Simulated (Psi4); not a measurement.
# B3LYP/def2-TZVPPD (core potential, sweep point 5) run of CsNa (NaCs)

Aim: the vertical ionisation energy of CsNa (NaCs) at B3LYP/def2-TZVPPD (core potential, sweep point 5), from 2 runs. 

The results are computed with Psi4 1.11.

## (1) The system as given

CsNa has 2 atoms, charge 0, and is taken as a singlet. SMILES: `[Na][Cs]`. The coordinates come from a PBE0-D4/def2-TZVP relaxation.

Bond lengths: Na1–Cs2 3.905 Å.

## (2) The energy at B3LYP/def2-TZVPPD (core potential, sweep point 5)

File job.dat:

```
memory 1.6 GB

molecule geom {
  0 1
  Na     0.000000     0.000000    -0.259290
  Cs     0.000000     0.000000     3.645610
  symmetry c1
}

set globals {
  puream true
  scf_type pk
  dft_radial_points 99
  dft_spherical_points 590
}

result, w = energy("b3lyp/def2-TZVPPD", return_wfn=True)
```

Command:

```console
$ psi4 job.dat job.out -n 1
```

job.out:

```text
[...]
    !!!  WARNING: ECP capability is in beta. Please check occupations closely.  !!!
[...]
  Running in c1 symmetry.
[...]
  Nuclear repulsion =   13.416103832705067
[...]
  Multiplicity = 1
[...]
  Nalpha       = 10
  Nbeta        = 10
[...]
    Number of basis functions: 74
[...]
   @RKS iter   1:  -182.42364627269384   -4.07105e-01   2.55278e-03 ADIIS/DIIS
[...]
   @RKS iter   8:  -182.46232168731242   -2.63385e-08   1.96914e-07 DIIS
[...]
    Orbital Energies [Eh]
    ---------------------
    Doubly Occupied:
       1A    -38.451883     2A     -2.188122     3A     -1.119916
       4A     -1.119739     5A     -1.119739     6A     -1.065341
       7A     -0.541446     8A     -0.541446     9A     -0.539162
      10A     -0.107865
[...]
  @RKS Final Energy:  -182.46232168731242
   => Energetics <=
    Nuclear Repulsion Energy =             13.4161038327050672
    One-Electron Energy =                -288.0070800873895678
    Two-Electron Energy =                 106.3515300970591113
    DFT Exchange-Correlation Energy =     -14.2228755296870286
    Empirical Dispersion Energy =           0.0000000000000000
    VV10 Nonlocal Energy =                  0.0000000000000000
    Total Energy =                       -182.4623216873124250
[...]
 Multipole Moments:
 ------------------------------------------------------------------------------------
     Multipole            Electronic (a.u.)      Nuclear  (a.u.)        Total (a.u.)
 ------------------------------------------------------------------------------------
 L = 1.  Multiply by 2.5417464519 to convert [e a0] to [Debye]
 Dipole X            :          0.0000000            0.0000000            0.0000000
 Dipole Y            :          0.0000000            0.0000000            0.0000000
 Dipole Z            :         61.0756033          -59.4070132            1.6685901
 Magnitude           :                                                    1.6685901
[...]
```

Wall time 6.6 s (1 thread of Intel Xeon at 2.70GHz, shared host); peak memory 0.47 GiB.

## (3) The doublet cation, same level

File calc.in:

```
memory 1600 mb

molecule {
  1 2
  Na     0.000000     0.000000    -0.259290
  Cs     0.000000     0.000000     3.645610
  units angstrom
  symmetry c1
}

set basis def2-TZVPPD
set reference uks
set puream true
set scf_type pk
set dft_radial_points 99
set dft_spherical_points 590
set maxiter 100

energy('b3lyp')
```

Command:

```console
$ psi4 -i calc.in -o calc.out -n 1
```

calc.out:

```text
[...]
    !!!  WARNING: ECP capability is in beta. Please check occupations closely.  !!!
[...]
  Running in c1 symmetry.
[...]
  Nuclear repulsion =   13.416103832705067
[...]
  Multiplicity = 2
[...]
  Nalpha       = 10
  Nbeta        = 9
[...]
    Number of basis functions: 74
[...]
   @UKS iter   1:  -182.28822205805736   -2.71680e-01   1.71282e-03 DIIS/ADIIS
[...]
   @UKS iter   7:  -182.30413776332031   -4.99949e-09   2.93708e-07 DIIS
[...]
   @S^2 Observed:                7.500528545E-01
[...]
    Orbital Energies [Eh]
    ---------------------
    Alpha Occupied:
       1A    -38.634641     2A     -2.371449     3A     -1.302772
       4A     -1.302500     5A     -1.302500     6A     -1.224102
       7A     -0.698531     8A     -0.698531     9A     -0.698425
      10A     -0.270211
    Alpha Virtual:
      11A     -0.170130    12A     -0.151663    13A     -0.151663
      14A     -0.131142    15A     -0.117779    16A     -0.117776
      17A     -0.114346    18A     -0.112441    19A     -0.112441
      20A     -0.084544    21A     -0.084544    22A     -0.069038
      23A     -0.056716    24A     -0.049380    25A     -0.049380
[...]
  @UKS Final Energy:  -182.30413776332031
   => Energetics <=
    Nuclear Repulsion Energy =             13.4161038327050672
    One-Electron Energy =                -284.6290540211194298
    Two-Electron Energy =                 103.0385431231842404
    DFT Exchange-Correlation Energy =     -14.1297306980901478
    Empirical Dispersion Energy =           0.0000000000000000
    VV10 Nonlocal Energy =                  0.0000000000000000
    Total Energy =                       -182.3041377633202842
[...]
 Multipole Moments:
 ------------------------------------------------------------------------------------
     Multipole            Electronic (a.u.)      Nuclear  (a.u.)        Total (a.u.)
 ------------------------------------------------------------------------------------
 L = 1.  Multiply by 2.5417464519 to convert [e a0] to [Debye]
 Dipole X            :         -0.0000000            0.0000000           -0.0000000
 Dipole Y            :         -0.0000000            0.0000000           -0.0000000
 Dipole Z            :         58.4517970          -59.4070132           -0.9552162
 Magnitude           :                                                    0.9552162
[...]
```

It took 6.9 s on 1 thread of Intel Xeon at 2.70GHz, shared host; peak memory 0.47 GiB.

## (4) Summary of results

Level: B3LYP/def2-TZVPPD (core potential, sweep point 5).

```
                                          quantity          value
                        singlet CsNa: total energy  -182.46232 Eh
                       singlet CsNa: dipole moment         4.24 D
                         singlet CsNa: HOMO energy       -2.94 eV
                         singlet CsNa: LUMO energy       -1.40 eV
                       singlet CsNa: HOMO–LUMO gap        1.53 eV
                      doublet cation: total energy  -182.30414 Eh
doublet cation: HOMO energy (highest over α and β)       -7.35 eV
 doublet cation: LUMO energy (lowest over α and β)       -5.65 eV
                              doublet cation: ⟨S²⟩          0.750
vertical ionisation energy (to the doublet cation)       4.304 eV
```

In words: The vertical ionisation energy comes to 4.30 eV (415 kJ/mol). −ε(HOMO) before ionisation, 2.94 eV, is 1.37 eV below this ionisation energy.
